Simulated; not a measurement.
# CH2BF3S: molecular dynamics

The plan is to follow the molecule's vibrations and see whether its bonds hold. The start is relaxed first. Runs: 150 steps of 0.25 fs under a Langevin thermostat at 500 K; 40 steps of 2.5 fs at constant energy, with velocities drawn for 1000 K. SMILES of the start: FBC(F)(F)S.

Method: RKS B3LYP-D4/6-31G*.

## Step 1: The starting structure

Bond lengths: F1–B2 1.422 Å, B2–C3 1.595 Å, C3–F4 1.363 Å, C3–F5 1.352 Å, C3–S6 1.855 Å, B2–H7 1.194 Å, S6–H8 1.397 Å. Angles: F1–B2–C3 122.0°, F1–B2–H7 118.1°, C3–B2–H7 119.8°, B2–C3–F4 110.8°, B2–C3–F5 110.9°, B2–C3–S6 108.7°, F4–C3–F5 112.6°, F4–C3–S6 105.1°, F5–C3–S6 108.5°, C3–S6–H8 95.3°.

As a file:

```xyz
8

F    -1.3748   -1.2160    1.1868
B    -0.3739   -1.0180    0.1969
C    -0.1565    0.3921   -0.5160
F    -0.1996    0.2601   -1.8719
F    -1.0385    1.3077   -0.0545
S     1.5600    0.9876   -0.1434
H     0.3361   -1.9381   -0.0781
H     1.3393    1.1675    1.2245
```

## Step 2: Preparing the start

File input.yaml:

```yaml
crystal:
  periodic: [false, false, false]
  atoms:
    - { symbol: F, position_ang: [-1.3748, -1.216, 1.1868] }
    - { symbol: B, position_ang: [-0.3739, -1.018, 0.1969] }
    - { symbol: C, position_ang: [-0.1565, 0.3921, -0.516] }
    - { symbol: F, position_ang: [-0.1996, 0.2601, -1.8719] }
    - { symbol: F, position_ang: [-1.0385, 1.3077, -0.0545] }
    - { symbol: S, position_ang: [1.56, 0.9876, -0.1434] }
    - { symbol: H, position_ang: [0.3361, -1.9381, -0.0781] }
    - { symbol: H, position_ang: [1.3393, 1.1675, 1.2245] }
basis:
  gaussian: { orbitals: "6-31G*" }
hamiltonian:
  xc: b3lyp
  dispersion: d4
relax:
  f_tol: 0.02
  max_steps: 40
output:
  orbitals: {}
```

Started as:

```
$ dft run input.yaml --threads 2 --pin off --max-ram 3072MiB --backend cpu --events-out ev --progress --plain --runs-dir out
```

Standard output (excerpt; [...] marks lines left out):

```text
Warning: RAYON_NUM_THREADS=2 ignored (pool sized by the plan → 2); use --threads N
[...]
Functional definition: B3LYP
[...]
980 factors; integrals over basis functions are off by at most 6.8e-4 eV
[...]
mean field -20732.06628796 eV, -761.8893833832 hartree, gradient 5.4e-5 eV, S^2 0.000000; 0 other end points of the search recorded, 0 dependent functions left out
[...]
reference -20732.06648291 eV, -761.8893905477 hartree; 28, 28 occupied and 70, 70 virtual orbitals, 980 factors
relax step   1: F+E_penalty+E_count = -20732.33641481 eV  Δ(F+E_penalty+E_count) = +0.000e0 eV  max|allowed force component| = 2.503e0 eV/Å  Δτ_max = 0.0000 Å  (27 SCF iters, accepted)
[...]
relax step   3: F+E_penalty+E_count = -20732.60990211 eV  Δ(F+E_penalty+E_count) = -3.655e-2 eV  max|allowed force component| = 7.302e-1 eV/Å  Δτ_max = 0.1940 Å  (29 SCF iters, accepted)
[...]
relax step   5: F+E_penalty+E_count = -20732.69642542 eV  Δ(F+E_penalty+E_count) = -8.892e-3 eV  max|allowed force component| = 1.398e-1 eV/Å  Δτ_max = 0.0691 Å  (28 SCF iters, accepted)
[...]
relax step   7: F+E_penalty+E_count = -20732.70525862 eV  Δ(F+E_penalty+E_count) = -1.471e-3 eV  max|allowed force component| = 1.221e-1 eV/Å  Δτ_max = 0.0124 Å  (30 SCF iters, accepted)
[...]
relax step   9: F+E_penalty+E_count = -20732.70620540 eV  Δ(F+E_penalty+E_count) = -2.777e-4 eV  max|allowed force component| = 4.998e-2 eV/Å  Δτ_max = 0.0148 Å  (30 SCF iters, accepted)
[...]
relax step  10: F+E_penalty+E_count = -20732.70624401 eV  Δ(F+E_penalty+E_count) = -3.861e-5 eV  max|allowed force component| = 4.726e-2 eV/Å  Δτ_max = 0.0178 Å  (30 SCF iters, accepted)
[...]
relax step  11: F+E_penalty+E_count = -20732.70646859 eV  Δ(F+E_penalty+E_count) = -2.246e-4 eV  max|allowed force component| = 6.478e-3 eV/Å  Δτ_max = 0.0154 Å  (30 SCF iters, accepted)
980 factors; integrals over basis functions are off by at most 5.6e-4 eV
[...]
mean field -20732.42941323 eV, -761.9027279909 hartree, gradient 1.6e-5 eV, S^2 0.000000; 1 other end points of the search recorded, 0 dependent functions left out
[...]
reference -20732.42960711 eV, -761.9027351158 hartree; 28, 28 occupied and 70, 70 virtual orbitals, 980 factors
Total energy: -20732.70666247 eV, -761.9129167125 hartree
Atom 0 at    -0.859416    -1.034776     1.404665 Å, force    -0.000840    -0.001698     0.003339 eV/Å
Atom 1 at    -0.347256    -1.029204     0.184460 Å, force     0.001377     0.003272    -0.004046 eV/Å
Atom 2 at    -0.171824     0.365546    -0.539951 Å, force     0.001665     0.003653     0.000014 eV/Å
Atom 3 at    -0.098702     0.277360    -1.894274 Å, force    -0.002352    -0.000438     0.006478 eV/Å
Atom 4 at    -1.091019     1.312001    -0.216625 Å, force     0.002322    -0.001574    -0.004199 eV/Å
Atom 5 at     1.527633     0.874910     0.043164 Å, force    -0.002540     0.000906     0.002867 eV/Å
Atom 6 at     0.028194    -2.042248    -0.315234 Å, force     0.000325    -0.001243    -0.000029 eV/Å
Atom 7 at     1.104490     1.219311     1.278094 Å, force     0.000043    -0.002878    -0.004423 eV/Å
Dipole moment:     0.032444    -0.081417     0.198892 e Å
```

Wall time 56 s (2 threads of Arm Neoverse N1, shared host); peak memory 0.2 GiB.

Step by step:

```
step  energy from step 1 (eV)  largest force component (eV/Å)
   1                   0.0000                          2.5028
   2                  -0.2369                          1.7467
   3                  -0.2735                          0.7302
   4                  -0.3511                          0.2269
   5                  -0.3600                          0.1398
   6                  -0.3674                          0.1960
   7                  -0.3688                          0.1221
   8                  -0.3695                          0.0786
   9                  -0.3698                          0.0500
  10                  -0.3698                          0.0473
  11                  -0.3701                          0.0065
```

Step 1 is the start.

After: Bond lengths: F1–B2 1.323 Å, B2–C3 1.581 Å, C3–F4 1.359 Å, C3–F5 1.358 Å, C3–S6 1.868 Å, B2–H7 1.190 Å, S6–H8 1.350 Å. Angles: F1–B2–C3 118.0°, F1–B2–H7 120.4°, C3–B2–H7 121.6°, B2–C3–F4 113.9°, B2–C3–F5 115.5°, B2–C3–S6 101.4°, F4–C3–F5 108.6°, F4–C3–S6 106.3°, F5–C3–S6 110.6°, C3–S6–H8 94.0°.

## Step 3: Run 1

150 steps of 0.25 fs under a Langevin thermostat at 500 K, from the relaxed start.

File input.yaml:

```yaml
crystal:
  periodic: [false, false, false]
  atoms:
    - { symbol: F, position_ang: [-0.859416, -1.034776, 1.404665] }
    - { symbol: B, position_ang: [-0.347256, -1.029204, 0.18446] }
    - { symbol: C, position_ang: [-0.171824, 0.365546, -0.539951] }
    - { symbol: F, position_ang: [-0.098702, 0.27736, -1.894274] }
    - { symbol: F, position_ang: [-1.091019, 1.312001, -0.216625] }
    - { symbol: S, position_ang: [1.527633, 0.87491, 0.043164] }
    - { symbol: H, position_ang: [0.028194, -2.042248, -0.315234] }
    - { symbol: H, position_ang: [1.10449, 1.219311, 1.278094] }
basis:
  gaussian: { orbitals: "6-31G*" }
hamiltonian:
  xc: b3lyp
  dispersion: d4
md:
  timestep: 0.25
  n_steps: 150
  ensemble: nvt_langevin
  temperature: 500.0
  initial_velocities: maxwell_boltzmann
  seed: 938305
  friction: 0.02
```

Started as:

```
$ dft run input.yaml --threads 2 --pin off --max-ram 3072MiB --backend cpu --events-out ev --progress --plain --runs-dir out
```

Standard output (excerpt; [...] marks lines left out):

```text
Warning: RAYON_NUM_THREADS=2 ignored (pool sized by the plan → 2); use --threads N
[...]
[... 1 set-up line as earlier in the session ...]
[...]
981 factors; integrals over basis functions are off by at most 5.9e-4 eV
[...]
mean field -20732.42946067 eV, -761.9027297343 hartree, gradient 3.3e-5 eV, S^2 0.000000; 0 other end points of the search recorded, 0 dependent functions left out
[...]
reference -20732.42965074 eV, -761.9027367192 hartree; 28, 28 occupied and 70, 70 virtual orbitals, 981 factors
md step     0: t =     0.00 fs  T =   437.5 K  F+E_penalty+E_count = -20732.70651602 eV  E_kin = 0.452410 eV  (25 SCF iters)
[...]
md step    18: t =     4.50 fs  T =   264.5 K  F+E_penalty+E_count = -20732.50491376 eV  E_kin = 0.273526 eV  (23 SCF iters)
[...]
md step    36: t =     9.00 fs  T =   214.2 K  F+E_penalty+E_count = -20732.41789203 eV  E_kin = 0.221453 eV  (23 SCF iters)
[...]
md step    54: t =    13.50 fs  T =   290.1 K  F+E_penalty+E_count = -20732.48934657 eV  E_kin = 0.300008 eV  (24 SCF iters)
[...]
md step    72: t =    18.00 fs  T =   266.8 K  F+E_penalty+E_count = -20732.42740277 eV  E_kin = 0.275906 eV  (24 SCF iters)
md step    73: t =    18.25 fs  T =   261.2 K  F+E_penalty+E_count = -20732.42548925 eV  E_kin = 0.270065 eV  (24 SCF iters)
md step    74: t =    18.50 fs  T =   261.3 K  F+E_penalty+E_count = -20732.42394907 eV  E_kin = 0.270231 eV  (24 SCF iters)
```

## Step 4: The output, continued: dynamics from the start

The log, continued (excerpt; [...] marks lines left out):

```text
md step    75: t =    18.75 fs  T =   268.5 K  F+E_penalty+E_count = -20732.42267268 eV  E_kin = 0.277655 eV  (24 SCF iters)
[...]
md step    94: t =    23.50 fs  T =   254.9 K  F+E_penalty+E_count = -20732.42042540 eV  E_kin = 0.263565 eV  (24 SCF iters)
[...]
md step   113: t =    28.25 fs  T =   398.9 K  F+E_penalty+E_count = -20732.53463718 eV  E_kin = 0.412465 eV  (23 SCF iters)
[...]
md step   132: t =    33.00 fs  T =   296.0 K  F+E_penalty+E_count = -20732.44032269 eV  E_kin = 0.306078 eV  (23 SCF iters)
[...]
md step   149: t =    37.25 fs  T =   387.4 K  F+E_penalty+E_count = -20732.41619839 eV  E_kin = 0.400588 eV  (25 SCF iters)
[...]
md step   150: t =    37.50 fs  T =   399.8 K  F+E_penalty+E_count = -20732.41717733 eV  E_kin = 0.413419 eV  (27 SCF iters)
Total energy: -20732.41736632 eV, -761.9022852750 hartree
Atom 0 at    -0.832624    -1.224321     1.397615 Å, force     0.486756     0.581052    -1.190573 eV/Å
Atom 1 at    -0.272934    -1.032595     0.179573 Å, force    -0.582633     1.320604     0.740687 eV/Å
Atom 2 at    -0.170840     0.454255    -0.504794 Å, force     1.177170    -2.521988    -0.108146 eV/Å
Atom 3 at    -0.038170     0.386183    -1.895988 Å, force    -0.568228     0.458926     1.313918 eV/Å
Atom 4 at    -1.146899     1.250556    -0.095546 Å, force    -0.607282     1.133389    -0.404440 eV/Å
Atom 5 at     1.522265     0.983606     0.145524 Å, force    -0.911522    -0.122861     0.240258 eV/Å
Atom 6 at     0.224943    -1.916942    -0.343201 Å, force     0.525010    -1.117257    -0.615062 eV/Å
Atom 7 at     0.978709     0.904374     1.388659 Å, force     0.480730     0.268134     0.023358 eV/Å
Dipole moment:     0.011583    -0.075542     0.178786 e Å
```

Wall time 10 min (2 threads of Arm Neoverse N1, shared host); peak memory 0.2 GiB.

## Step 5: The trajectory

The trajectory, every 6 steps (energies from step 0):

```
time (fs)  T (K)  potential energy change (meV/atom)
      0.0    438                                 0.0
      1.5    358                                 5.8
      3.0    304                                16.4
      4.5    265                                25.2
      6.0    195                                29.3
      7.5    205                                32.9
      9.0    214                                36.1
     10.5    234                                35.2
     12.0    274                                30.1
     13.5    290                                27.1
     15.0    317                                27.7
     16.5    302                                31.3
     18.0    267                                34.9
     19.5    277                                35.9
     21.0    253                                37.1
     22.5    237                                37.5
     24.0    255                                33.8
     25.5    364                                26.0
     27.0    355                                19.8
     28.5    361                                22.6
     30.0    345                                29.6
     31.5    301                                33.4
     33.0    296                                33.3
     34.5    326                                34.0
     36.0    423                                34.5
     37.5    400                                36.2
```

time (fs), T (K) and a bar:
```
      0.0        438 ##############################
      1.8        365 ######################
      3.2        288 #############
      5.0        234 ######
      6.5        190 #
      8.2        213 ####
      9.8        180 
     11.5        280 ############
     13.0        284 ############
     14.8        324 #################
     16.2        310 ###############
     18.0        267 ##########
     19.5        277 ###########
     21.2        239 #######
     22.8        234 ######
     24.5        278 ###########
     26.0        328 #################
     27.8        370 ######################
     29.2        326 #################
     31.0        309 ###############
     32.5        293 #############
     34.2        287 ############
     35.8        415 ###########################
     37.5        400 ##########################
```

(Part 1 of 2 ends here.)
